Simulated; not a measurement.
**Ionising plutonium step by step, Pu to Pu²³⁺**

An exercise on one series of results from a longer session: the logs are not shown, and one member is left open.

Method: scalar-relativistic Kohn-Sham, PBEsol, spin-polarised, spherical densities, finite nucleus; open shells are filled with parallel spins first. Code: a radial shooting solver on a logarithmic mesh, Libxc functionals.

## Starting point

- element: plutonium (Z = 94)
- charges: 0 to 23
- first configuration: [Rn] 5f6 7s2
- last configuration: [Xe] 4f14 5d3

Outer shells as boxes (Hund's rule):

Pu
```
[Rn] core
5f [↑ ][↑ ][↑ ][↑ ][↑ ][↑ ][  ]
7s [↑↓]
```

Pu²³⁺
```
[Xe] core
4f [↑↓][↑↓][↑↓][↑↓][↑↓][↑↓][↑↓]
5d [↑ ][↑ ][↑ ][  ][  ]
```

Set-up of the first run:

Settings of this run:

```text
Z 94
configuration [Rn] 5f6 7s2
relativity scalar-relativistic
functional pbe_sol,pbe_sol
spin polarised
nucleus finite rms 5.8948 fm
c 137.035999084
```

Steps of the session up to this table: Pu, [Rn] 5f6 7s2.

One of the session's tables, all rows but one given; the rest of the session is left out.

Sizes of the orbitals, from the radial functions (bohr):

| level | <r> | outermost maximum (interpolated) | 90 % within | nodes |
| --- | --- | --- | --- | --- |
| 5d down | 0.8421 | 0.761 | 1.23 | 2 |
| 6s up | ? | ? | ? | ? |
| 6s down | 1.426 | 1.30 | 2.03 | 5 |
| 6p up | 1.767 | 1.55 | 2.56 | 4 |
| 6p down | 1.803 | 1.57 | 2.63 | 4 |
| 7s up | 4.046 | 3.43 | 5.96 | 6 |
| 7s down | 4.245 | 3.60 | 6.26 | 6 |
| 5f up | 1.409 | 0.994 | 2.32 | 1 |

**Question.** Estimate the row for 6s up.

As computed: <r>: 1.414; outermost maximum (interpolated): 1.29; 90 % within: 2.01; nodes: 5. In the column «<r>» it lies between 5f up (1.409) and 6s down (1.426).

To keep in mind: Open shells are spherical and high-spin; term and fine-structure splittings are not resolved.

Timing: 24 timed runs behind this needed 0.24 to 0.34 s of wall time each (median 0.29 s), on one thread (processor not recorded).
